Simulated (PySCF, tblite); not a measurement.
# C₄H₁₃BrGeSi: geometry, infrared bands and NMR shifts

Aim: predict the infrared bands and NMR shifts of C₄H₁₃BrGeSi (`C[SiH](C)[CH2][GeH2][CH2]Br`).

Programs: tblite 0.8.0 and PySCF 2.14.0, with density-fitted response routines of our own. Each step states its level of theory. These are calculated values for one molecule in the gas phase, unless marked as measured. Atoms count from 0, in the outputs and in this text.

## (1) The starting structure

20 atoms, charge 0, multiplicity 1; geometry from: force field or distance geometry start.

Bonds of the start (Å): C0–Si1 1.87, Si1–C2 1.85, Si1–C3 1.87, C3–Ge4 1.95, Ge4–C5 1.95, C5–Br6 1.94, C0–H7 1.10, C0–H8 1.11, C0–H9 1.10, Si1–H10 1.46, C2–H11 1.12, C2–H12 1.11, C2–H13 1.11, C3–H14 1.12, C3–H15 1.10, Ge4–H16 1.55, Ge4–H17 1.55, C5–H18 1.10, C5–H19 1.12.

## (2) Relaxing the molecule with GFN2-xTB

What the job is given:

```
{"job": {"kind": "relax", "xc": "GFN2-xTB", "basis": "xTB"}, "charge": 0, "multiplicity": 1}
C     -1.173100    -1.780700    -0.208700
Si    -0.883400     0.051900    -0.471900
C     -2.500700     0.900200    -0.754700
C     -0.066900     0.797700     1.041000
Ge     1.661600    -0.046500     1.386800
C      2.821100     0.130500    -0.173400
Br     3.021700     2.002500    -0.633300
H     -1.728400    -2.179300    -1.075100
H     -1.776100    -1.931200     0.714700
H     -0.216100    -2.307900    -0.105700
H     -0.021100     0.242400    -1.639100
H     -2.999400     0.469400    -1.655500
H     -2.339400     1.989000    -0.905700
H     -3.163700     0.758900     0.120800
H     -0.724500     0.644400     1.933100
H      0.075300     1.879200     0.900300
H      2.331300     0.651200     2.597400
H      1.462400    -1.551900     1.705500
H      2.387200    -0.415000    -1.022800
H      3.826900    -0.294200     0.073700
```

The run is started by

```console
OMP_NUM_THREADS=1 python probes_run.py task.json out
```

The driver reads the jobs from task.json and runs them one after another.

Output:

```text
step      E/eV     max force
  0    -622.90363    1.452
  1    -623.02646    0.596
  2    -623.06696    0.385
  3    -623.08876    0.342
  4    -623.11049    0.255
  5    -623.11817    0.234
  6    -623.12521    0.243
  7    -623.13086    0.227
  8    -623.13594    0.183
  9    -623.13912    0.138
 10    -623.14106    0.120
 11    -623.14246    0.115
 12    -623.14381    0.084
 13    -623.14511    0.088
 14    -623.14620    0.080
 15    -623.14709    0.086
 16    -623.14797    0.088
 17    -623.14891    0.095
 18    -623.14989    0.080
 19    -623.15074    0.082
 20    -623.15135    0.049
 21    -623.15176    0.049
 22    -623.15205    0.042
 23    -623.15231    0.048
 24    -623.15258    0.049
 25    -623.15286    0.045
 26    -623.15312    0.035
 27    -623.15333    0.033
 28    -623.15349    0.040
 29    -623.15363    0.035
 30    -623.15371    0.028
 31    -623.15375    0.013
 32    -623.15378    0.012
 33    -623.15381    0.014
 34    -623.15386    0.025
 35    -623.15393    0.030
 36    -623.15402    0.023
 37    -623.15412    0.024
 38    -623.15422    0.023
 39    -623.15430    0.029
 40    -623.15437    0.028
 41    -623.15446    0.021
 42    -623.15458    0.026
 43    -623.15473    0.033
 44    -623.15488    0.032
 45    -623.15500    0.025
 46    -623.15510    0.023
 47    -623.15518    0.020
 48    -623.15524    0.019
 49    -623.15528    0.014
 50    -623.15533    0.015
 51    -623.15538    0.017
 52    -623.15544    0.024
 53    -623.15549    0.022
 54    -623.15553    0.013
 55    -623.15556    0.016
 56    -623.15560    0.022
 57    -623.15567    0.027
 58    -623.15574    0.023
 59    -623.15580    0.014
 60    -623.15584    0.015
 61    -623.15589    0.019
 62    -623.15594    0.021
 63    -623.15599    0.019
 64    -623.15604    0.017
 65    -623.15609    0.022
 66    -623.15618    0.038
 67    -623.15633    0.047
 68    -623.15650    0.039
 69    -623.15661    0.020
 70    -623.15666    0.014
 71    -623.15670    0.020
 72    -623.15676    0.025
 73    -623.15681    0.019
 74    -623.15686    0.012
 75    -623.15689    0.012
 76    -623.15692    0.020
 77    -623.15696    0.027
 78    -623.15701    0.025
 79    -623.15706    0.014
 80    -623.15710    0.016
 81    -623.15714    0.017
 82    -623.15720    0.026
 83    -623.15727    0.027
 84    -623.15734    0.022
 85    -623.15741    0.024
 86    -623.15748    0.023
 87    -623.15758    0.032
 88    -623.15771    0.035
 89    -623.15781    0.022
 90    -623.15787    0.018
 91    -623.15792    0.020
 92    -623.15801    0.036
 93    -623.15817    0.052
 94    -623.15839    0.054
 95    -623.15859    0.032
 96    -623.15870    0.023
 97    -623.15874    0.021
 98    -623.15878    0.019
 99    -623.15883    0.021
100    -623.15888    0.012
101    -623.15893    0.012
102    -623.15896    0.014
103    -623.15900    0.015
104    -623.15904    0.015
105    -623.15910    0.016
106    -623.15915    0.014
107    -623.15919    0.012
108    -623.15922    0.012
109    -623.15925    0.012
110    -623.15928    0.016
111    -623.15931    0.016
112    -623.15934    0.013
113    -623.15936    0.013
114    -623.15938    0.014
115    -623.15941    0.017
116    -623.15945    0.017
117    -623.15948    0.015
118    -623.15952    0.014
119    -623.15956    0.020
120    -623.15961    0.023
121    -623.15968    0.025
122    -623.15976    0.028
123    -623.15986    0.024
124    -623.15994    0.030
125    -623.16000    0.021
126    -623.16002    0.011
127    -623.16003    0.008
```

The steps of the relaxation: (not every step is listed)

```csv
step,energy from step 0 (eV),largest force (eV/Å)
0,0.0000,1.4523
1,-0.1228,0.5957
2,-0.1633,0.3851
3,-0.1851,0.3419
4,-0.2069,0.2552
5,-0.2145,0.2336
6,-0.2216,0.2429
7,-0.2272,0.2274
8,-0.2323,0.1833
19,-0.2471,0.0816
30,-0.2501,0.0282
41,-0.2508,0.0214
52,-0.2518,0.0244
63,-0.2524,0.0193
74,-0.2532,0.0118
85,-0.2538,0.0242
96,-0.2551,0.0226
107,-0.2556,0.0122
118,-0.2559,0.0141
122,-0.2561,0.0276
123,-0.2562,0.0235
124,-0.2563,0.0298
125,-0.2564,0.0214
126,-0.2564,0.0107
127,-0.2564,0.0083
```

Close pairs (by a distance rule), those that changed most:

```
   bond  before (Å)  after (Å)  change (Å)
 Si1–C2       1.848      1.899      +0.051
Ge4–H17       1.552      1.510      -0.041
Ge4–H16       1.549      1.510      -0.039
 Si1–C3       1.874      1.912      +0.038
 C5–H19       1.119      1.087      -0.032
 Ge4–C5       1.952      1.983      +0.031
 C2–H11       1.116      1.085      -0.031
 C3–H14       1.119      1.089      -0.030
```

The final coordinates are the input of the step that follows.

## (3) Vibrational analysis with GFN2-xTB

What the job is given:

```
{"job": {"kind": "ir", "xc": "GFN2-xTB", "basis": "xTB"}, "charge": 0, "multiplicity": 1}
C     -1.023843    -1.740778    -0.346067
Si    -0.910942     0.150271    -0.519818
C     -2.641208     0.913136    -0.692778
C     -0.075089     0.853722     1.049375
Ge     1.638731    -0.001252     1.492585
C      2.802399    -0.097102    -0.110629
Br     3.021881     1.720668    -0.763616
H     -1.470104    -2.194044    -1.225751
H     -1.630292    -2.021941     0.510728
H     -0.039919    -2.183298    -0.208191
H     -0.103288     0.496544    -1.705797
H     -3.148917     0.518218    -1.566478
H     -2.587655     1.991205    -0.805352
H     -3.264109     0.702564     0.171561
H     -0.739018     0.753735     1.907014
H      0.101250     1.920493     0.912653
H      2.408583     0.779311     2.531408
H      1.489702    -1.406078     2.026870
H      2.365772    -0.669500    -0.925334
H      3.800918    -0.475193     0.094893
```

Output:

```text
mode    cm-1     km/mol
  1      31.3      0.18
  2      32.7      1.22
  3      79.3      0.77
  4      92.6      2.99
  5     107.6      0.47
  6     114.4      0.28
  7     128.7      0.22
  8     151.1      1.32
  9     171.9      2.89
 10     202.6      1.91
 11     213.6      6.41
 12     404.7     27.36
 13     506.1      5.12
 14     557.1     13.51
 15     592.8     13.93
 16     605.8      5.52
 17     626.2     85.00
 18     632.4    171.92
 19     656.1     24.08
 20     672.4     17.71
 21     713.7    146.04
 22     736.1    248.54
 23     755.6     13.36
 24     759.8     15.77
 25     794.4      0.93
 26     830.3    108.17
 27     832.5    170.39
 28     838.7    344.85
 29     860.5    167.13
 30    1001.2      5.89
 31    1067.4      6.34
 32    1104.6     90.74
 33    1146.7      7.92
 34    1370.9     22.19
 35    1375.4     10.30
 36    1412.4     12.55
 37    1427.6      4.06
 38    1479.3      0.16
 39    1482.7      0.38
 40    1485.4      0.20
 41    1490.7      0.55
 42    1907.2    282.09
 43    1971.9    524.70
 44    2150.5    329.29
 45    2968.7     45.14
 46    2976.7     12.12
 47    2995.3      8.01
 48    2996.4     14.68
 49    3017.5     40.38
 50    3031.1      9.38
 51    3038.1     37.34
 52    3045.4      8.45
 53    3049.0     29.45
 54    3053.3     33.68
```

The strongest bands and the atoms that carry them (share of the mass-weighted mode):

```csv
cm⁻¹,km/mol,atoms
632,171.9,"H10 36 %, H17 13 %"
736,248.5,"H16 20 %, H18 14 %, H19 14 %, C5 13 %"
832,170.4,"H9 28 %, H8 19 %, Si1 15 %, C0 13 %"
839,344.9,"H16 36 %, H17 33 %"
860,167.1,"H11 19 %, Si1 18 %, H7 14 %"
1907,282.1,"H17 51 %, H16 48 %"
1972,524.7,"H16 51 %, H17 48 %"
2150,329.3,H10 97 %
```

## (4) Shielding tensors: PBE0/pcSseg-1

Same as in step 3 but for these lines:

```diff
@@ -1,2 +1,2 @@
-{"job": {"kind": "ir", "xc": "GFN2-xTB", "basis": "xTB"}, "charge": 0, "multiplicity": 1}
+{"job": {"kind": "nmr", "xc": "PBE0", "basis": "pcSseg-1"}, "charge": 0, "multiplicity": 1}
 C     -1.023843    -1.740778    -0.346067
```

Method: GIAO PBE0/pcSseg-1 NMR shielding, non-relativistic, gas phase.

Output:

```text
coarse grid: 74016 points
cycle   1  E = -5099.4118850111  dE = -1.647e+00  |g| = 1.179e+00  |ddm| = 4.042e+00
cycle   2  E = -5099.3804551971  dE =  3.143e-02  |g| = 1.051e+00  |ddm| = 1.134e+00
cycle   3  E = -5099.5174465913  dE = -1.370e-01  |g| = 1.730e-01  |ddm| = 7.681e-01
cycle   4  E = -5099.5222035273  dE = -4.757e-03  |g| = 3.864e-02  |ddm| = 1.566e-01
cycle   5  E = -5099.5224771111  dE = -2.736e-04  |g| = 1.021e-02  |ddm| = 4.024e-02
cycle   6  E = -5099.5225039980  dE = -2.689e-05  |g| = 1.693e-03  |ddm| = 1.052e-02
cycle   7  E = -5099.5225045184  dE = -5.205e-07  |g| = 6.793e-04  |ddm| = 2.165e-03
final grid: 152712 points
cycle   8  E = -5099.5225691613  dE =  2.464e-08  |g| = 1.033e-03  |ddm| = 3.022e-03
cycle   9  E = -5099.5225687669  dE =  3.944e-07  |g| = 1.588e-03  |ddm| = 2.247e-03
cycle  10  E = -5099.5225694520  dE = -6.851e-07  |g| = 1.023e-04  |ddm| = 1.370e-03
cycle  11  E = -5099.5225694540  dE = -1.952e-09  |g| = 8.403e-06  |ddm| = 9.607e-05
cycle  12  E = -5099.5225694540  dE = -1.819e-11  |g| = 4.987e-06  |ddm| = 1.590e-05
converged SCF energy = -5099.5225694540

GIAO shielding tensors (ppm)
atom      isotropic    diamagn.    paramagn.     s11        s22        s33       span
  0 C      189.286     255.413     -66.127    186.429    189.828    191.602      5.173
  1 Si     369.841     880.837    -510.996    335.094    386.233    388.195     53.100
  2 C      188.118     252.967     -64.849    183.660    186.117    194.575     10.915
  3 C      192.908     256.621     -63.713    185.748    193.853    199.123     13.375
  4 Ge    1458.499    2754.593   -1296.095   1364.251   1461.965   1549.280    185.029
  5 C      163.973     250.522     -86.549    142.994    153.480    195.444     52.450
  6 Br    2447.436    3123.340    -675.903   2111.904   2201.922   3028.483    916.579
  7 H       31.576      30.653       0.923     26.959     27.990     39.780     12.821
  8 H       31.691      31.807      -0.115     27.906     28.881     38.288     10.382
  9 H       31.548      33.234      -1.686     25.567     32.024     37.054     11.487
 10 H       27.019      30.848      -3.829     22.418     27.936     30.703      8.285
 11 H       31.558      29.384       2.174     26.659     28.492     39.523     12.863
 12 H       31.475      30.182       1.293     26.517     29.408     38.499     11.982
 13 H       31.643      30.466       1.177     27.296     29.547     38.085     10.789
 14 H       31.923      32.471      -0.547     25.897     29.577     40.296     14.399
 15 H       31.054      31.727      -0.673     25.231     30.050     37.881     12.650
 16 H       27.513      29.042      -1.529     20.595     22.424     39.518     18.923
 17 H       27.348      30.031      -2.684     20.710     22.207     39.126     18.416
 18 H       28.892      31.254      -2.363     23.685     26.998     35.992     12.308
 19 H       28.841      28.979      -0.139     21.156     27.581     37.786     16.630
```

Wall time 62 s (1 thread of Arm Neoverse V1, shared host); peak memory 1.1 GiB.

Shifts follow as δ = σ(reference) − σ, with reference shieldings (ppm) from runs at the same level and on the same kind of geometry: 1H TMS 31.72, 13C TMS 186.9, 29Si TMS 349.2, 73Ge GeMe4 1331, 79Br HBr 2622. The references are single molecules in the gas phase. Atoms listed in one row are averaged.

```
                    atoms                                 environment  σ (ppm)  δ (ppm)
                       C5                 sp3 CH2 bonded to Br and Ge    164.0     23.0
                   C0, C2                  methyl carbon bonded to Si    188.7     -1.8
                       C3                 sp3 CH2 bonded to Ge and Si    192.9     -6.0
                      H10         hydrogen on a silicon bonded to 3 C    27.02     4.70
                 H16, H17       hydrogen on a germanium bonded to 2 C    27.43     4.29
                 H18, H19  hydrogen on an sp3 CH2 bonded to Br and Ge    28.87     2.85
                 H14, H15  hydrogen on an sp3 CH2 bonded to Ge and Si    31.49     0.23
H7, H8, H9, H11, H12, H13    hydrogen on a methyl carbon bonded to Si    31.58     0.14
                      Si1                    silicon bonded to 3 C, H    369.8    -20.7
                      Ge4                germanium bonded to 2 C, 2 H     1458     -128
                      Br6                         bromine bonded to C     2447      175
```

Charges from the same density, by scheme (e):

```csv
atoms,Mulliken,IAO,Hirshfeld,ESP fit
"C0, C2",-0.62,-0.72,-0.22,-0.77
Si1,0.78,0.92,0.37,0.99
C3,-0.78,-0.79,-0.24,-0.79
Ge4,0.42,0.64,0.33,0.56
C5,-0.45,-0.55,-0.14,-0.68
Br6,-0.18,-0.06,-0.04,-0.07
```

Mayer bond orders: C0–Si1 0.95, Si1–C2 0.97, Si1–C3 0.87, C3–Ge4 0.99, Ge4–C5 0.86, C5–Br6 0.98.

## (5) Outcome

| quantity | value |
| --- | --- |
| strongest single infrared mode (GFN2-xTB) | 1972 cm⁻¹, 525 km/mol |
| zero-point energy (GFN2-xTB) | 94.0 kcal/mol |
| 13C shifts against TMS (PBE0/pcSseg-1, means over atoms taken as alike) | 23.0, -1.8, -6.0 ppm |
| 1H shifts against TMS (PBE0/pcSseg-1, means over atoms taken as alike) | 4.70, 4.29, 2.85, 0.23, 0.14 ppm |
| 29Si shifts against TMS (PBE0/pcSseg-1) | -20.7 ppm |
| 73Ge shifts against GeMe4 (PBE0/pcSseg-1) | -128 ppm |
| 79Br shifts against HBr (PBE0/pcSseg-1) | 175 ppm |

**Reading.** Relaxing lowered the energy by 0.256 eV in 127 steps; the close pair that moved most is Si1–C2, from 1.848 to 1.899 Å. No mode is imaginary among the 54: a minimum at this level. The strongest single mode, at 1972 cm⁻¹, moves mainly H16 and H17. Unscaled tight-binding wavenumbers are off by several per cent, some by more. Its intensities can rank the bands wrongly. C5 stands next to heavy halogen, whose spin-orbit shielding this run leaves out, so the computed shift lies too far downfield, most of all for carbon beside Br or I. At PBE0/pcSseg-1: The largest span, 917 ppm, is at Br6, where the paramagnetic term is -676 ppm. Spin-orbit coupling is left out, which matters for shieldings and couplings at and beside the heavy atoms.
